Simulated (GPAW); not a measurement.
GeW:

```
Ge W
1.0
     0.00000    2.57761    2.57761
     2.57761    0.00000    2.57761
     2.57761    2.57761    0.00000
Ge W
1 1
Direct
  0.50000 0.50000 0.50000
  0.00000 0.00000 0.00000
```

The cell was built by a generator and needn't be a form met in nature.

```yaml
Program: GPAW 26.7.0
Task: relaxation of cell and atoms
Functional: r2SCAN
Potentials_or_basis: GPAW PAW data sets (gpaw-data 1.2.1)
Cutoff: 600 eV
Basis: pw
k_mesh: 8 × 8 × 8
Occupations: fermi-dirac, width 0.05 eV
Spin: no spin polarisation
```

At the start: pressure -2.9 GPa; volume 17.13 Å³/atom.

Task: How do energy, volume and symmetry change on relaxing?

Result: Over 3 steps the energy falls by 2.5 meV/atom and the volume is 16.85 Å³/atom (-1.6 %); space group Fm-3m (No. 225, to 0.05 Å).

Step by step:
| step | energy change (eV) | largest force (eV/Å) | pressure (GPa) | volume (Å³) |
| --- | --- | --- | --- | --- |
| 1 | 0.0000 | 0.0000 | -2.89 | 34.25 |
| 2 | -0.0032 | 0.0000 | -1.73 | 34.03 |
| 3 | -0.0050 | 0.0000 | 0.04 | 33.70 |

Final structure:
```xyz
2
Lattice="0.0000 2.5636 2.5636 2.5636 0.0000 2.5636 2.5636 2.5636 0.0000" Properties=species:S:1:pos:R:3 pbc="T T T"
Ge    2.5636    2.5636    2.5636
W     0.0000    0.0000    0.0000
```

Caveat: the real-space grid changes only in steps as the cell moves; the PAW data sets were made with another functional, which shifts forces and pressure a little.

Cost: the r2SCAN cell relaxation behind this (2 atoms in its input) took 2.5 min of wall time on one thread of Arm Neoverse V2. The host was shared, so the time is rough.
